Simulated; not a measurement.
Debugging an active-space calculation of FGeH₄N, SMILES [NH2][GeH2][F] (Python API).

The script, `fgeh4n.py`:
```python
"""Static correlation in FGeH4N: natural occupations of an active space."""

import dft as az

BASIS = "def2-SVP"

GEOMETRY = """
N    -0.78910    0.47970   -0.71890
Ge    0.55290   -0.03820    0.37240
F     0.28240   -1.71640    0.80000
H    -0.77450   -0.11060   -1.55490
H    -1.72150    0.34990   -0.22140
H     0.58130    0.85190    1.65360
H     1.92970    0.11570   -0.37640
"""


def main() -> None:
    geometry = az.Crystal.molecule()
    for line in GEOMETRY.strip().splitlines():
        symbol, *xyz = line.split()
        geometry = geometry.atom(symbol, [float(v) for v in xyz])

    base = (
        geometry.calculation()
        .basis(gaussian=BASIS)
        .correlation(active_electrons=2, active_orbitals=2)
    )
    for method in [None]:
        rep = (base if method is None else base.correlation(method)).run(threads=1, pin="off").report()
        space = rep["configurations"]
        state = space["states"][0]
        print(method or "casscf", f"total {rep['free_energy_ev'] / 27.211386246:.6f} Ha, active-space state {state['energy']['hartree']:.6f} Ha, mean field {rep['reference_energy_ev'] / 27.211386246:.6f} Ha")
        print("  determinants", state["n_determinants"], " natural occupations", [round(n, 3) for n in space["natural_occupations"]])


if __name__ == "__main__":
    main()
```

`python fgeh4n.py` gives:
```text
Traceback (most recent call last):
  File "fgeh4n.py", line 38, in <module>
    main()
    ~~~~^^
  File "fgeh4n.py", line 30, in main
    rep = (base if method is None else base.correlation(method)).run(threads=1, pin="off").report()
TypeError: 'dict' object is not callable
```

Why does it end like this?

The fault: report is a dict, not a method. The correction:

```diff
--- before
+++ after
@@ -29,3 +29,3 @@
     for method in [None]:
-        rep = (base if method is None else base.correlation(method)).run(threads=1, pin="off").report()
+        rep = (base if method is None else base.correlation(method)).run(threads=1, pin="off").report
         space = rep["configurations"]
```

With that change:

```console
$ python fgeh4n.py
casscf total -2231.254311 Ha, active-space state -2231.254311 Ha, mean field -2231.235349 Ha
  determinants 4  natural occupations [1.979, 0.021]
```

Reading the output:
- Total energies depend on the basis set; only differences at equal settings carry meaning.
- The geometry is a force-field or estimated start, not a minimum of this method, and the basis set is short of its limit. The active space starts as a window about the frontier orbitals and is then optimised, not chosen by chemistry.
- Timing: 5.3 s on 1 thread of Arm Neoverse V2, on a shared host, peak memory 0.22 GiB.
